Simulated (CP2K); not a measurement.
**SiAsNH4Se (SMILES [SeH][As]1N[SiH2]1), step by step**

Aim: a geometry optimisation (PM6), then a short trajectory (PM6) of SiAsNH4Se. 

The calculation is run with CP2K 2026.2.

4 further runs of the same task are left out: 4 set aside as unsound or not needed.

## Step 1: Starting point

SiAsNH4Se has 8 atoms, charge 0, and is taken as a singlet. SMILES: `[SeH][As]1N[SiH2]1`. Geometry: a rough force-field guess. This is one conformer, not always the lowest. The run starts from this shape.

Bond lengths: Se1–As2 2.371 Å, As2–N3 1.894 Å, As2–Si4 2.294 Å, N3–Si4 1.688 Å, Se1–H5 1.567 Å, N3–H6 1.066 Å, Si4–H7 1.488 Å, Si4–H8 1.479 Å. Some angles: Se1–As2–N3 90.0°, Se1–As2–Si4 91.5°, N3–As2–Si4 46.3°, As2–N3–Si4 79.4°, As2–Si4–N3 54.2°, As2–Se1–H5 91.5°, As2–N3–H6 106.2°, Si4–N3–H6 107.4°, As2–Si4–H7 115.6°, As2–Si4–H8 115.2°.

## Step 2: A geometry optimisation at PM6 (run 1)

The input, qs.inp:

```
&GLOBAL
    PROJECT_NAME qs
    RUN_TYPE GEO_OPT
    PRINT_LEVEL LOW
&END

&FORCE_EVAL
    METHOD QUICKSTEP
    &DFT
        CHARGE 0
        MULTIPLICITY 1
        # Quickstep
        &QS
            METHOD PM6
            EPS_DEFAULT 1.0E-10
            &SE
                &COULOMB
                    CUTOFF [angstrom] 50
                    RC_RANGE [angstrom] 0
                &END
                &EXCHANGE
                    CUTOFF [angstrom] 50
                    RC_RANGE [angstrom] 0
                &END
            &END
        &END
        # no periodic images
        &POISSON
            PERIODIC NONE
            POISSON_SOLVER ANALYTIC
        &END
        # SCF settings
        &SCF
            SCF_GUESS ATOMIC
            EPS_SCF 1.0E-07
            MAX_SCF 150
            ADDED_MOS 8
            &DIAGONALIZATION
                ALGORITHM STANDARD
            &END
            &MIXING
                METHOD DIRECT_P_MIXING
                ALPHA 0.4
            &END
        &END
        &PRINT
            &MOMENTS
                PERIODIC F
                REFERENCE COM
                MAX_MOMENT 1
            &END
            &MULLIKEN OFF
            &END
            &HIRSHFELD OFF
            &END
        &END
    &END
    # structure
    &SUBSYS
        # box in angstrom
        &CELL
            ABC [angstrom] 15.3 15.6 15.2
            PERIODIC NONE
        &END
        &COORD
            Se     7.447200     9.619600     6.130800
            As     7.509200     9.111900     8.446300
            N      8.856100     7.819700     8.127700
            Si     7.472700     6.858600     8.015100
            H      5.993200     9.049100     6.003000
            H      9.306800     7.619500     9.072900
            H      7.259800     5.980400     9.197000
            H      7.155300     6.488800     6.618600
        &END
    &END
&END

&MOTION
    &GEO_OPT
        OPTIMIZER LBFGS
        MAX_ITER 100
        MAX_FORCE 4.5E-04
        RMS_FORCE 3.0E-04
    &END
    # extra output
    &PRINT
        &TRAJECTORY
            &EACH
                GEO_OPT 1
            &END
        &END
        &FORCES ON
            &EACH
                GEO_OPT 1
            &END
        &END
        &RESTART OFF
        &END
        &RESTART_HISTORY OFF
        &END
    &END
&END
```

On the command line:

```
$ OMP_NUM_THREADS=1 cp2k.psmp -i qs.inp -o qs.out
```

Standard output:

```text
CP2K| version string:                                       CP2K version 2026.2
 CP2K| Input file name                                                    qs.inp

 GLOBAL| Basis set file name                                           BASIS_SET
 GLOBAL| Potential file name                                           POTENTIAL
 GLOBAL| Coordinate file name                                      __STD_INPUT__
 GLOBAL| Method name                                                        CP2K
 GLOBAL| Project name                                                         qs
 GLOBAL| Run type                                                        GEO_OPT
 GLOBAL| FFT library                                                       FFTW3
 GLOBAL| Diagonalization library                                       ScaLAPACK
 GLOBAL| Global print level                                                  LOW
 GLOBAL| Total number of message passing processes                             1
 GLOBAL| Number of threads for this process                                    1
 GLOBAL| CPU model name                                 Intel(R) Xeon(R) 6975P-C

 GENERATE|  Preliminary Number of Bonds generated:                             0
 GENERATE|  Achieved consistency in connectivity generation.

                                   2008 - 2015

 SEMIEMPIRICAL|                             Coulomb Integral cutoff/taper values
 SEMIEMPIRICAL| Cutoff [a.u.]                                             94.486
 SEMIEMPIRICAL| Taper  [a.u.]                                             94.486
 SEMIEMPIRICAL| Range  [a.u.]                                              0.000

 SEMIEMPIRICAL|                            Exchange Integral cutoff/taper values
 SEMIEMPIRICAL| Cutoff [a.u.]                                             94.486
 SEMIEMPIRICAL| Taper  [a.u.]                                             94.486
 SEMIEMPIRICAL| Range  [a.u.]                                              0.000

 TOTAL NUMBERS AND MAXIMUM NUMBERS

  Total number of            - Atomic kinds:                                   5
                             - Atoms:                                          8
                             - Shell sets:                                    14
                             - Shells:                                        14
                             - Primitive Cartesian functions:                 84
                             - Cartesian basis functions:                     32
                             - Spherical basis functions:                     30

  Maximum angular momentum of the orbital basis functions:                     2

 SCF PARAMETERS         Density guess:                                    ATOMIC
                        --------------------------------------------------------
                        max_scf:                                             150
                        max_scf_history:                                       0
                        max_diis:                                              4
                        --------------------------------------------------------
                        eps_scf:                                        1.00E-07
                        eps_scf_history:                                0.00E+00
                        eps_diis:                                       1.00E-01
                        eps_eigval:                                     1.00E-05
                        --------------------------------------------------------
                        level_shift [a.u.]:                             0.000000
                        added MOs                                         8    0
                        --------------------------------------------------------
                        Mixing method:                           DIRECT_P_MIXING
                        --------------------------------------------------------
                        No outer SCF

 *******************************************************************************
 ***                     STARTING GEOMETRY OPTIMIZATION                      ***
 ***                                 L-BFGS                                  ***
 *******************************************************************************

 L-BFGS| RUNNING THE L-BFGS-B CODE
 L-BFGS| Machine precision = 2.220D-16

 L-BFGS| N =           24    M =            5
 L-BFGS| This problem is unconstrained.

 L-BFGS| At X0         0 variables are exactly at the bounds

 --------------------------
 OPTIMIZATION STEP:      1
 --------------------------

 Extrapolation method: initial_guess

 Number of electrons:                                                         24
 Number of occupied orbitals:                                                 12
 Number of molecular orbitals:                                                20

 Number of orbital functions:                                                 30
 Number of independent orbital functions:                                     30

 SCF WAVEFUNCTION OPTIMIZATION

[... 97 lines left out ...]
  Heat of formation [kcal/mol]:                               134.03659631542001
[... 68 lines left out ...]
 OPT| Total energy [hartree]                                      -21.0337389190
[... 72 lines left out ...]
 SE_DIPOLE| Dipole type                                             non-periodic
[... 49 lines left out ...]
  Step     Update method      Time    Convergence         Total energy    Change
[... 61 lines left out ...]
 OPT| Convergence limit for maximum gradient                        0.0004500000
[... 74 lines left out ...]
 OPT| Convergence limit for maximum step size                       0.0030000000
[... 68 lines left out ...]
 SE_DIPOLE| Moment [a.u.]           0.27526283       0.85151871      -0.52645258
[... 69 lines left out ...]
  *** SCF run converged in    18 steps ***
[... 38 lines left out ...]
 OPT| Maximum gradient is converged                                           NO
[... 73 lines left out ...]
 OPT| Maximum step size is converged                                          NO
[... 66 lines left out ...]
 SE_DIPOLE| Moment [Debye]          0.83991049       2.24208990      -1.30963444
[... 72 lines left out ...]
  Total energy [eV]:                                         -573.49651376780002
[... 34 lines left out ...]
 OPT| Convergence limit for RMS gradient                            0.0003000000
[... 73 lines left out ...]
 OPT| Convergence limit for RMS step size                           0.0015000000
[... 63 lines left out ...]
 SE_DIPOLE| Derivative [a.u.]       0.00000000       0.00000000       0.00000000
[... 78 lines left out ...]
  Heat of formation [kcal/mol]:                                26.13062467574032
[... 32 lines left out ...]
 OPT| RMS gradient is converged                                               NO
[... 74 lines left out ...]
 OPT| RMS step size is converged                                              NO
[... 71 lines left out ...]
 OPT| Total energy [hartree]                                      -21.0792019499
[... 72 lines left out ...]
 OPT| Maximum step size is converged                                          NO
[... 64 lines left out ...]
 SE_DIPOLE| Moment [Debye]          0.63737809       2.53190568      -0.63058168
[... 72 lines left out ...]
  Total energy [eV]:                                         -573.67262135780118
[... 34 lines left out ...]
 OPT| Convergence limit for RMS gradient                            0.0003000000
[... 69 lines left out ...]
 OPT| Convergence limit for RMS step size                           0.0015000000
[... 61 lines left out ...]
 SE_DIPOLE| Derivative [a.u.]       0.00000000       0.00000000       0.00000000
[... 72 lines left out ...]
  Heat of formation [kcal/mol]:                                23.54177762930690
[... 32 lines left out ...]
 OPT| RMS gradient is converged                                               NO
[... 71 lines left out ...]
 OPT| RMS step size is converged                                              NO
[... 68 lines left out ...]
 OPT| Total energy [hartree]                                      -21.0823109320
[... 65 lines left out ...]
 SE_DIPOLE| Dipole type                                             non-periodic
[... 49 lines left out ...]
  Step     Update method      Time    Convergence         Total energy    Change
[... 54 lines left out ...]
 OPT| Convergence limit for maximum gradient                        0.0004500000
[... 68 lines left out ...]
 OPT| Convergence limit for maximum step size                       0.0030000000
[... 61 lines left out ...]
 SE_DIPOLE| Moment [a.u.]           0.22893642       0.98651747      -0.23422033
[... 67 lines left out ...]
  *** SCF run converged in    16 steps ***
[... 63 lines left out ...]
 SE_DIPOLE| Moment [Debye]          0.56284502       2.48905785      -0.58973794
[... 73 lines left out ...]
  Total energy [eV]:                                         -573.68297388293217
[... 34 lines left out ...]
 OPT| Convergence limit for RMS gradient                            0.0003000000
[... 69 lines left out ...]
 OPT| Convergence limit for RMS step size                           0.0015000000
[... 57 lines left out ...]
 SE_DIPOLE| Derivative [a.u.]       0.00000000       0.00000000       0.00000000
[... 74 lines left out ...]
  Heat of formation [kcal/mol]:                                23.40221395425571
[... 1 line left out ...]
 SE_DIPOLE| Dipole type                                             non-periodic
 SE_DIPOLE| Moment [a.u.]           0.22724432       0.96754552      -0.23596863
 SE_DIPOLE| Moment [Debye]          0.57759739       2.45925519      -0.59977237
 SE_DIPOLE| Derivative [a.u.]       0.00000000       0.00000000       0.00000000

 ENERGY| Total FORCE_EVAL ( QS ) energy [hartree]            -21.082477779085586

 L-BFGS| At iterate   41    f= -2.10825D+01    |proj g|=  4.07175D-04

 OPT| **************************************************************************
 OPT| Step number                                                             41
 OPT| Optimization method                                                  LBFGS
 OPT| Total energy [hartree]                                      -21.0824777791
 OPT| Effective energy change [hartree]                            -0.0000035572
 OPT| Decrease in energy                                                     YES
 OPT| Used time [s]                                                        0.025
 OPT|
 OPT| Maximum step size                                             0.0028078977
 OPT| Convergence limit for maximum step size                       0.0030000000
 OPT| Maximum step size is converged                                         YES
 OPT|
 OPT| RMS step size                                                 0.0011422521
 OPT| Convergence limit for RMS step size                           0.0015000000
 OPT| RMS step size is converged                                             YES
 OPT|
 OPT| Maximum gradient                                              0.0004071751
 OPT| Convergence limit for maximum gradient                        0.0004500000
 OPT| Maximum gradient is converged                                          YES
 OPT|
 OPT| RMS gradient                                                  0.0001485272
 OPT| Convergence limit for RMS gradient                            0.0003000000
 OPT| RMS gradient is converged                                              YES
 OPT| **************************************************************************
 OPT| Estimated peak process memory after this step [MiB]                    189

 *******************************************************************************
 ***                    GEOMETRY OPTIMIZATION COMPLETED                      ***
 *******************************************************************************

 write_final_structure: Optimization converged, writing XYZ file gladly:
  qs-FINAL-1_41.xyz

 write_final_structure: Optimization converged, writing CIF file gladly:
  qs-FINAL-1_41.cif

 write_final_structure: Done!

                    Reevaluating energy at the minimum

 Extrapolation method: ASPC

 Number of electrons:                                                         24
 Number of occupied orbitals:                                                 12
 Number of molecular orbitals:                                                20

 Number of orbital functions:                                                 30
 Number of independent orbital functions:                                     30

 SCF WAVEFUNCTION OPTIMIZATION

  Step     Update method      Time    Convergence         Total energy    Change
  ------------------------------------------------------------------------------
     1 P_Mix/Diag. 0.40E+00    0.0     0.00094389       -21.0824712200 -2.11E+01
     2 P_Mix/Diag. 0.40E+00    0.0     0.00073728       -21.0824732746 -2.05E-06
     3 DIIS/Diag.  0.63E-04    0.0     0.00092545       -21.0824747614 -1.49E-06
     4 DIIS/Diag.  0.28E-04    0.0     0.00009805       -21.0824777608 -3.00E-06
     5 DIIS/Diag.  0.47E-04    0.0     0.00007871       -21.0824777295  3.14E-08
     6 DIIS/Diag.  0.32E-04    0.0     0.00016100       -21.0824777560 -2.66E-08
     7 DIIS/Diag.  0.22E-05    0.0     0.00001146       -21.0824777790 -2.29E-08
     8 DIIS/Diag.  0.55E-06    0.0     0.00000365       -21.0824777791 -1.17E-10
     9 DIIS/Diag.  0.20E-06    0.0     0.00000072       -21.0824777791 -1.25E-11
    10 DIIS/Diag.  0.14E-06    0.0     0.00000102       -21.0824777791 -1.14E-12
    11 DIIS/Diag.  0.57E-07    0.0     0.00000018       -21.0824777791 -8.53E-13
    12 DIIS/Diag.  0.56E-07    0.0     0.00000052       -21.0824777791 -1.78E-14
    13 DIIS/Diag.  0.58E-07    0.0     0.00000023       -21.0824777791  9.95E-14
    14 DIIS/Diag.  0.38E-07    0.0     0.00000014       -21.0824777791 -1.28E-13
    15 DIIS/Diag.  0.28E-07    0.0     0.00000003       -21.0824777791 -2.13E-14

  *** SCF run converged in    15 steps ***

  Core-core repulsion energy [eV]:                           1076.32133853238906
  Core Hamiltonian energy [eV]:                              -886.50377730261607
  Two-electron integral energy [eV]:                        -1527.00191344757673
  Electronic energy [eV]:                                   -1650.00473402640455

  Total energy [eV]:                                         -573.68339549401526

  Atomic reference energy [eV]:                               574.69821145895719
  Heat of formation [kcal/mol]:                                23.40221395427131

 SE_DIPOLE| Dipole type                                             non-periodic
 SE_DIPOLE| Moment [a.u.]           0.22724396       0.96754508      -0.23596849
 SE_DIPOLE| Moment [Debye]          0.57759647       2.45925405      -0.59977203
 SE_DIPOLE| Derivative [a.u.]       0.00000000       0.00000000       0.00000000

 ENERGY| Total FORCE_EVAL ( QS ) energy [hartree]            -21.082477779085547

 MEMORY| Estimated peak process memory [MiB]                                 189

 -------------------------------------------------------------------------------
 -                                                                             -
 -                                T I M I N G                                  -
 -                                                                             -
 -------------------------------------------------------------------------------
 SUBROUTINE                       CALLS  ASD         SELF TIME        TOTAL TIME
                                MAXIMUM       AVERAGE  MAXIMUM  AVERAGE  MAXIMUM
 CP2K                                 1  1.0    0.003    0.003    1.269    1.269
 cp_geo_opt                           1  2.0    0.000    0.000    1.260    1.260
 geoopt_lbfgs                         1  3.0    0.001    0.001    1.260    1.260
 cp_eval_at                          47  5.0    0.006    0.006    1.246    1.246
 cp_opt_gopt_step                    41  4.0    0.006    0.006    1.238    1.238
 qs_forces                           46  6.0    0.003    0.003    1.219    1.219
 qs_energies                         47  7.0    0.002    0.002    1.150    1.150
 scf_env_do_scf                      47  8.0    0.001    0.001    1.057    1.057
 scf_env_do_scf_inner_loop          801  9.0    0.031    0.031    1.055    1.055
 qs_scf_new_mos                     801 10.0    0.007    0.007    0.746    0.746
 calculate_dm_sparse                847 11.0    0.003    0.003    0.418    0.418
 cp_dbcsr_plus_fm_fm_t              847 12.0    0.007    0.007    0.414    0.414
 dbcsr_multiply_generic             847 13.0    0.018    0.018    0.304    0.304
 rebuild_ks_matrix                  847 10.8    0.001    0.001    0.268    0.268
 build_se_fock_matrix               847 11.8    0.007    0.007    0.267    0.267
 -------------------------------------------------------------------------------

 -------------------------------------------------------------------------------
```

Wall time 2.1 s (1 thread of Intel Xeon 6975P-C (Granite Rapids), shared host); peak memory 0.19 GiB.

Steps, from the record of the run:

| step | energy from the first frame kept (eV) | largest force (eV/Å) |
| --- | --- | --- |
| 1 | 0.0000 | 2.0518 |
| 3 | -0.6245 | 1.8849 |
| 5 | -0.9582 | 1.8491 |
| 7 | -1.0555 | 0.3755 |
| 9 | -1.1394 | 0.6229 |
| 11 | -1.1871 | 0.4578 |
| 13 | -1.2215 | 0.3041 |
| 15 | -1.2497 | 0.4125 |
| 17 | -1.2656 | 0.2177 |
| 19 | -1.2821 | 0.5056 |
| 21 | -1.2993 | 0.1259 |
| 23 | -1.3068 | 0.3464 |
| 25 | -1.3118 | 0.1278 |
| 27 | -1.3155 | 0.1238 |
| 29 | -1.3188 | 0.1063 |
| 31 | -1.3213 | 0.0854 |
| 33 | -1.3225 | 0.0645 |
| 35 | -1.3237 | 0.0989 |
| 37 | -1.3253 | 0.0801 |
| 39 | -1.3261 | 0.0319 |
| 41 | -1.3263 | 0.0212 |
| 42 | -1.3263 | 0.0212 |

After the run. Bond lengths: Se1–As2 2.430 Å, As2–N3 1.899 Å, As2–Si4 2.318 Å, N3–Si4 1.688 Å, Se1–H5 1.468 Å, N3–H6 1.006 Å, Si4–H7 1.464 Å, Si4–H8 1.465 Å. Some angles: Se1–As2–N3 107.7°, Se1–As2–Si4 110.4°, N3–As2–Si4 45.9°, As2–N3–Si4 80.3°, As2–Si4–N3 53.9°, As2–Se1–H5 98.0°, As2–N3–H6 129.9°, Si4–N3–H6 149.8°, As2–Si4–H7 122.1°, As2–Si4–H8 123.9°.

(Continued in part 2 of 2.)
